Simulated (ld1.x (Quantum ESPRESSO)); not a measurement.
**A TM potential for mercury, from input to tests**

Do these settings give a usable potential? It is generated, then checked for transferability, scattering, ghosts and hardness.

Program: ld1.x (Quantum ESPRESSO) 7.5. Reference atom: LDA (PW92), scalar-relativistic, spherical and spin-unpolarised. All values are calculated.

**1. Settings**

The settings as typed:

* element: mercury (Hg, Z = 80)
* type: norm-conserving Troullier–Martins (Kleinman–Bylander form)
* frozen core: [Kr] 4d10 4f14
* valence charge: 20
* reference configuration: 5s2 5p6 5d10 6s2 6p0
* partial waves: 5s (bound): rc 1.30 bohr; 5d (bound): rc 1.50 bohr; 5p (bound): rc 0.95 bohr
* occupied shells without a wave: 6s
* local potential: the p channel
* core correction: Bessel-smoothed model core inside 0.75 bohr

An earlier all-electron run gives the scale for the radii.

All-electron outer shells of the reference configuration (LDA (PW92), scalar-relativistic, ld1.x):

```json
{"shell": "4d", "level (eV)": "-348.68", "outermost node (bohr)": "0.20", "outermost maximum (bohr)": "0.40"}
{"shell": "5s", "level (eV)": "-118.56", "outermost node (bohr)": "0.47", "outermost maximum (bohr)": "0.82"}
{"shell": "4f", "level (eV)": "-96.33", "outermost node (bohr)": "–", "outermost maximum (bohr)": "0.37"}
{"shell": "5p", "level (eV)": "-66.76", "outermost node (bohr)": "0.51", "outermost maximum (bohr)": "0.92"}
{"shell": "5d", "level (eV)": "-10.07", "outermost node (bohr)": "0.55", "outermost maximum (bohr)": "1.17"}
{"shell": "6s", "level (eV)": "-7.13", "outermost node (bohr)": "1.08", "outermost maximum (bohr)": "2.21"}
{"shell": "6p", "level (eV)": "-1.18", "outermost node (bohr)": "1.27", "outermost maximum (bohr)": "3.26"}
```

**2. Generation**

Input file Hg.in:

```
 &input
   title='Hg', zed=80., rel=1, dft='PW', iswitch=3,
   config='[Xe] 4f14 5d10 6s2 6p0',
   nld=3, rlderiv=1.65, eminld=-11.0, emaxld=5.0, deld=0.04
 /
 &inputp
   pseudotype=2, tm=.true., lloc=1,
   nlcc=.true., new_core_ps=.true., rcore=0.75,
   file_pseudopw='Hg.UPF', file_wfcaegen='ae.wfc', file_wfcncgen='nc.wfc', file_beta='beta', file_chi='chi'
 /
3
5S  1  0   2.00   0.00  1.30  1.30  0.0
5D  3  2  10.00   0.00  1.50  1.50  0.0
5P  2  1   6.00   0.00  0.95  0.95  0.0
 &test
   configts(1)='5s2 5p6 5d10 6s2 6p0'
 /
```

Run with:

```
$ ld1.x < Hg.in > Hg.out
```

The output, Hg.out (without the banner and most projector matrices):

```text
     Program LD1 v.7.5
     --------------------------- All-electron run ----------------------------

     Hg
     scalar relativistic calculation

     atomic number is 80.00
     dft =PW   lsd =0 sic =0 latt =0  beta=0.20 tr2=1.0E-14
     Exchange-correlation= PW
                           (   1   4   0   0   0   0   0)
     mesh =1279 r(mesh) =  98.78773 a.u. xmin = -7.00 dx = 0.01250
     1 Ry =  13.60569312 eV, c = 137.03599908

     n l     nl                  e(Ry)          e(Ha)          e(eV)
     1 0     1S 1( 2.00)     -6109.3419     -3054.6709    -83121.8307
     2 0     2S 1( 2.00)     -1082.8636      -541.4318    -14733.1098
     2 1     2P 1( 6.00)      -934.0125      -467.0063    -12707.8875
     3 0     3S 1( 2.00)      -256.9416      -128.4708     -3495.8682
     3 1     3P 1( 6.00)      -213.9488      -106.9744     -2910.9215
     4 0     4S 1( 2.00)       -56.4431       -28.2215      -767.9468
     4 1     4P 1( 6.00)       -42.3458       -21.1729      -576.1441
     3 2     3D 1(10.00)      -168.6771       -84.3386     -2294.9695
     5 0     5S 1( 2.00)        -8.7139        -4.3570      -118.5589
     5 1     5P 1( 6.00)        -4.9068        -2.4534       -66.7605
     4 2     4D 1(10.00)       -25.6277       -12.8139      -348.6826
     4 3     4F 1(14.00)        -7.0798        -3.5399       -96.3250
     5 2     5D 1(10.00)        -0.7401        -0.3700       -10.0691
     6 0     6S 1( 2.00)        -0.5239        -0.2620        -7.1283
     6 1     6P 1( 0.00)        -0.0870        -0.0435        -1.1835

     final scf error:  5.8E-15 reached in  37 iterations

     Etot =  -39223.948284 Ry,  -19611.974142 Ha, -533669.003419 eV

     Ekin =   44033.233741 Ry,   22016.616870 Ha,  599102.665491 eV
     Encl =  -97747.019435 Ry,  -48873.509717 Ha,-1329915.950114 eV
     Eh   =   15209.060212 Ry,    7604.530106 Ha,  206929.805929 eV
     Exc  =    -719.222802 Ry,    -359.611401 Ha,   -9785.524725 eV

     normalization and overlap integrals

     s(1S/1S) =  1.000000  <r> =   0.0166  <r2> =    0.0004  r(max) =   0.0102
     s(2S/2S) =  1.000000  <r> =   0.0700  <r2> =    0.0058  r(max) =   0.0589
     s(2P/2P) =  1.000000  <r> =   0.0633  <r2> =    0.0049  r(max) =   0.0488
     s(3S/3S) =  1.000000  <r> =   0.1808  <r2> =    0.0374  r(max) =   0.1662
     s(3P/3P) =  1.000000  <r> =   0.1822  <r2> =    0.0385  r(max) =   0.1662
     s(4S/4S) =  1.000000  <r> =   0.3995  <r2> =    0.1801  r(max) =   0.3746
     s(4P/4P) =  1.000000  <r> =   0.4258  <r2> =    0.2060  r(max) =   0.3938
     s(3D/3D) =  1.000000  <r> =   0.1651  <r2> =    0.0319  r(max) =   0.1361
     s(5S/5S) =  1.000000  <r> =   0.9003  <r2> =    0.9094  r(max) =   0.8232
     s(5P/5P) =  1.000000  <r> =   1.0386  <r2> =    1.2205  r(max) =   0.9212
     s(4D/4D) =  1.000000  <r> =   0.4492  <r2> =    0.2331  r(max) =   0.4037
     s(4F/4F) =  1.000000  <r> =   0.4826  <r2> =    0.2811  r(max) =   0.3653
     s(5D/5D) =  1.000000  <r> =   1.5013  <r2> =    2.6962  r(max) =   1.1682
     s(6S/6S) =  1.000000  <r> =   2.6781  <r2> =    8.2411  r(max) =   2.2100
     s(6P/6P) =  1.000000  <r> =   4.3611  <r2> =   22.8725  r(max) =   3.2559

     ------------------------ End of All-electron run ------------------------

     --------------------- Generating NC pseudopotential ---------------------

      Generating local pot.: lloc=1, matching radius rcloc =   0.9500

      Computing core charge for nlcc:

       r > 0.75 : true rho core
      Core charge pseudized with two Bessel functions
      Integrated core pseudo-charge :  30.85

      Wfc   5S  rcut= 1.307  Using Troullier-Martins method

      Wfc   5D  rcut= 1.481  Using Troullier-Martins method

     ------------------- End of pseudopotential generation -------------------

     [... the all-electron block is printed once more ...]


     Computing logarithmic derivative in   1.64747
     Computing logarithmic derivative in   1.64747
     Computing the partial wave expansion
     R is outside the sphere for l=    0 j= 0.00
       no projector for channel:   1
     R is outside the sphere for l=    2 j= 0.00

     ---------------------- Testing the pseudopotential ----------------------

     Hg
     scalar relativistic calculation

     atomic number is 80.00   valence charge is 20.00
     dft =PW   lsd =0 sic =0 latt =0  beta=0.20 tr2=1.0E-14
     mesh =1279 r(mesh) =  98.78773 xmin = -7.00 dx = 0.01250

     n l     nl             e AE (Ry)        e PS (Ry)    De AE-PS (Ry)
     1 0     5S   1( 2.00)       -8.71392       -8.71392        0.00000
     2 1     5P   1( 6.00)       -4.90681       -4.90691        0.00010
     3 2     5D   1(10.00)       -0.74006       -0.74007        0.00001
     2 0     6S   1( 2.00)       -0.52392       -0.58401        0.06009  !
     3 1     6P   1( 0.00)       -0.08699       -0.08863        0.00164

     eps = 4.8E-15  iter = 15

     Etot =  -39223.948284 Ry,  -19611.974142 Ha, -533669.003419 eV
     Etotps =  -438.936765 Ry,    -219.468382 Ha,   -5972.038925 eV

     Ekin =      95.991725 Ry,      47.995862 Ha,    1306.033949 eV
     Encl =    -635.374841 Ry,    -317.687421 Ha,   -8644.715105 eV
     Ehrt =     263.313696 Ry,     131.656848 Ha,    3582.565339 eV
     Ecxc =    -162.738161 Ry,     -81.369080 Ha,   -2214.165475 eV
     (Ecc =    -126.197646 Ry,     -63.098823 Ha,   -1717.006445 eV)
     Epseu=      -0.129184 Ry,      -0.064592 Ha,      -1.757633 eV

     ---------------------- End of pseudopotential test ----------------------
```

Run time: 2.7 s. Hardware: 1 thread of Intel Xeon 6975P-C, shared host. This counts the later configuration tests of the new file too.

Partial waves on a coarse radial grid (AE all-electron, PS pseudo):

```tsv
r (bohr)	5p AE	5p PS
0.075	0.0416	0.0105
0.150	0.3939	0.0422
0.225	-0.1521	0.0957
0.300	-0.5805	0.1719
0.375	-0.5811	0.2718
0.450	-0.2893	0.3957
0.525	0.1065	0.5416
0.600	0.4828	0.7028
0.675	0.7818	0.8653
0.750	0.9875	1.0080
0.825	1.1066	1.1088
0.900	1.1543	1.1544
0.975	1.1484	1.1484
1.050	1.1051	1.1051
1.125	1.0378	1.0378
1.200	0.9566	0.9566
1.275	0.8694	0.8694
1.350	0.7813	0.7813
1.425	0.6959	0.6959
1.500	0.6154	0.6154
1.575	0.5410	0.5410
1.650	0.4734	0.4734
1.725	0.4125	0.4125
1.800	0.3583	0.3583
1.875	0.3103	0.3103
1.950	0.2681	0.2681
```

(Part 1 of 2 ends here.)
